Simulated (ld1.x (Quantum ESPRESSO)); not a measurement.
# A TM potential for barium, from input to tests

Aim: build the potential from the settings below, then test how well it stands in for the atom: other configurations, scattering, ghost states and the plane-wave cutoff that it needs.

Program: ld1.x (Quantum ESPRESSO) 7.5. Reference atom: LDA (PW92), scalar-relativistic, spherical and spin-unpolarised. All values are calculated.

## 1. Settings

Typed settings, in words:

```
element                 : barium (Ba, Z = 56)
type                    : norm-conserving Troullier–Martins (Kleinman–Bylander form)
frozen core             : [Xe]
valence charge          : 2
reference configuration : 5d0 6s1 6p1
partial waves           : 6p (bound): rc 3.80 bohr; 5d (bound, empty): rc 3.45 bohr; 6s (bound): rc 4.20 bohr
local potential         : the s channel
core correction         : not asked for
```

## 2. Generation

File Ba.in:

```
 &input
   title='Ba', zed=56., rel=1, dft='PW', iswitch=3,
   config='[Xe] 5d0 6s1 6p1',
   nld=3, rlderiv=4.55, eminld=-2.0, emaxld=5.0, deld=0.02
 /
 &inputp
   pseudotype=2, tm=.true., lloc=0,
   nlcc=.false.,
   file_pseudopw='Ba.UPF', file_wfcaegen='ae.wfc', file_wfcncgen='nc.wfc', file_beta='beta', file_chi='chi'
 /
3
6P  2  1   1.00   0.00  3.80  3.80  0.0
5D  3  2   0.00   0.00  3.45  3.45  0.0
6S  1  0   1.00   0.00  4.20  4.20  0.0
 &test
   configts(1)='5d0 6s1 6p1'
 /
```

Command:

```bash
$ ld1.x < Ba.in > Ba.out
```

The output, Ba.out (without the banner and most projector matrices):

```text
     Program LD1 v.7.5
     --------------------------- All-electron run ----------------------------

     Ba
     scalar relativistic calculation

     atomic number is 56.00
     dft =PW   lsd =0 sic =0 latt =0  beta=0.20 tr2=1.0E-14
     Exchange-correlation= PW
                           (   1   4   0   0   0   0   0)
     mesh =1251 r(mesh) =  99.44933 a.u. xmin = -7.00 dx = 0.01250
     1 Ry =  13.60569312 eV, c = 137.03599908

     n l     nl                  e(Ry)          e(Ha)          e(eV)
     1 0     1S 1( 2.00)     -2735.7695     -1367.8848    -37222.0404
     2 0     2S 1( 2.00)      -432.5665      -216.2833     -5885.3676
     2 1     2P 1( 6.00)      -388.0981      -194.0491     -5280.3443
     3 0     3S 1( 2.00)       -91.3419       -45.6709     -1242.7695
     3 1     3P 1( 6.00)       -77.0845       -38.5422     -1048.7878
     4 0     4S 1( 2.00)       -17.9662        -8.9831      -244.4431
     4 1     4P 1( 6.00)       -13.3623        -6.6812      -181.8035
     3 2     3D 1(10.00)       -56.3207       -28.1603      -766.2818
     5 0     5S 1( 2.00)        -2.5697        -1.2848       -34.9625
     5 1     5P 1( 6.00)        -1.4649        -0.7325       -19.9315
     4 2     4D 1(10.00)        -6.6764        -3.3382       -90.8368
     5 2     5D 1( 0.00)        -0.2187        -0.1094        -2.9761
     6 0     6S 1( 1.00)        -0.2911        -0.1455        -3.9604
     6 1     6P 1( 1.00)        -0.1308        -0.0654        -1.7794

     final scf error:  3.9E-15 reached in  26 iterations

     Etot =  -16258.465521 Ry,   -8129.232761 Ha, -221207.692532 eV

     Ekin =   17159.840038 Ry,    8579.920019 Ha,  233471.517596 eV
     Encl =  -39348.451602 Ry,  -19674.225801 Ha, -535362.957359 eV
     Eh   =    6312.414934 Ry,    3156.207467 Ha,   85884.780455 eV
     Exc  =    -382.268891 Ry,    -191.134446 Ha,   -5201.033223 eV

     normalization and overlap integrals

     s(1S/1S) =  1.000000  <r> =   0.0256  <r2> =    0.0009  r(max) =   0.0164
     s(2S/2S) =  1.000000  <r> =   0.1098  <r2> =    0.0142  r(max) =   0.0930
     s(2P/2P) =  1.000000  <r> =   0.0962  <r2> =    0.0113  r(max) =   0.0742
     s(3S/3S) =  1.000000  <r> =   0.2924  <r2> =    0.0977  r(max) =   0.2657
     s(3P/3P) =  1.000000  <r> =   0.2903  <r2> =    0.0977  r(max) =   0.2624
     s(4S/4S) =  1.000000  <r> =   0.6742  <r2> =    0.5132  r(max) =   0.6217
     s(4P/4P) =  1.000000  <r> =   0.7160  <r2> =    0.5833  r(max) =   0.6535
     s(3D/3D) =  1.000000  <r> =   0.2667  <r2> =    0.0840  r(max) =   0.2148
     s(5S/5S) =  1.000000  <r> =   1.6338  <r2> =    3.0032  r(max) =   1.4728
     s(5P/5P) =  1.000000  <r> =   1.9153  <r2> =    4.1664  r(max) =   1.6689
     s(4D/4D) =  1.000000  <r> =   0.8010  <r2> =    0.7457  r(max) =   0.6957
     s(5D/5D) =  1.000000  <r> =   3.3530  <r2> =   13.5927  r(max) =   2.4587
     s(6S/6S) =  1.000000  <r> =   4.6190  <r2> =   24.1300  r(max) =   4.0034
     s(6P/6P) =  1.000000  <r> =   6.1750  <r2> =   43.2755  r(max) =   5.2706

     ------------------------ End of All-electron run ------------------------

     --------------------- Generating NC pseudopotential ---------------------

      Generating local pot.: lloc=0, matching radius rcloc =   4.2000

      Wfc   6P  rcut= 3.761  Using Troullier-Martins method

      Wfc   5D  rcut= 3.489  Using Troullier-Martins method

     ------------------- End of pseudopotential generation -------------------

     [... the all-electron block is printed once more ...]


     Computing logarithmic derivative in   4.56500
     Computing logarithmic derivative in   4.56500
     Computing the partial wave expansion
       no projector for channel:   0
     R is outside the sphere for l=    1 j= 0.00
     R is outside the sphere for l=    2 j= 0.00

     ---------------------- Testing the pseudopotential ----------------------

     Ba
     scalar relativistic calculation

     atomic number is 56.00   valence charge is  2.00
     dft =PW   lsd =0 sic =0 latt =0  beta=0.20 tr2=1.0E-14
     mesh =1251 r(mesh) =  99.44933 xmin = -7.00 dx = 0.01250

     n l     nl             e AE (Ry)        e PS (Ry)    De AE-PS (Ry)
     3 2     5D   1( 0.00)       -0.21874       -0.21874        0.00000
     1 0     6S   1( 1.00)       -0.29108       -0.29108        0.00000
     2 1     6P   1( 1.00)       -0.13078       -0.13078       -0.00000

     eps = 8.5E-15  iter =  9

     Etot =  -16258.465521 Ry,   -8129.232761 Ha, -221207.692532 eV
     Etotps =    -0.973749 Ry,      -0.486875 Ha,     -13.248535 eV

     Ekin =       0.300401 Ry,       0.150201 Ha,       4.087166 eV
     Encl =      -1.552423 Ry,      -0.776212 Ha,     -21.121795 eV
     Ehrt =       0.667981 Ry,       0.333990 Ha,       9.088339 eV
     Ecxc =      -0.388433 Ry,      -0.194217 Ha,      -5.284906 eV
     Epseu=      -0.001274 Ry,      -0.000637 Ha,      -0.017339 eV

     ---------------------- End of pseudopotential test ----------------------
```

Run time: 3 s. Hardware: 1 thread of Neoverse-V1, shared host. (Generation and the later configuration tests together.)

Partial waves on a coarse radial grid (AE all-electron, PS pseudo):

```
r (bohr)    6s AE   6s PS
   0.210  -0.1088  0.0103
   0.420   0.1115  0.0213
   0.630   0.1237  0.0337
   0.840  -0.0574  0.0481
   1.050  -0.2068  0.0655
   1.260  -0.2590  0.0867
   1.470  -0.2277  0.1127
   1.680  -0.1441  0.1443
   1.890  -0.0360  0.1819
   2.100   0.0771  0.2255
   2.310   0.1834  0.2740
   2.520   0.2767  0.3253
   2.730   0.3543  0.3764
   2.940   0.4160  0.4239
   3.150   0.4627  0.4645
   3.360   0.4960  0.4960
   3.570   0.5175  0.5174
   3.780   0.5291  0.5291
   3.990   0.5325  0.5325
   4.200   0.5291  0.5291
   4.410   0.5201  0.5201
   4.620   0.5067  0.5067
   4.830   0.4899  0.4899
   5.040   0.4704  0.4704
   5.250   0.4492  0.4492
   5.460   0.4267  0.4267
```

(Continued in part 2 of 2.)
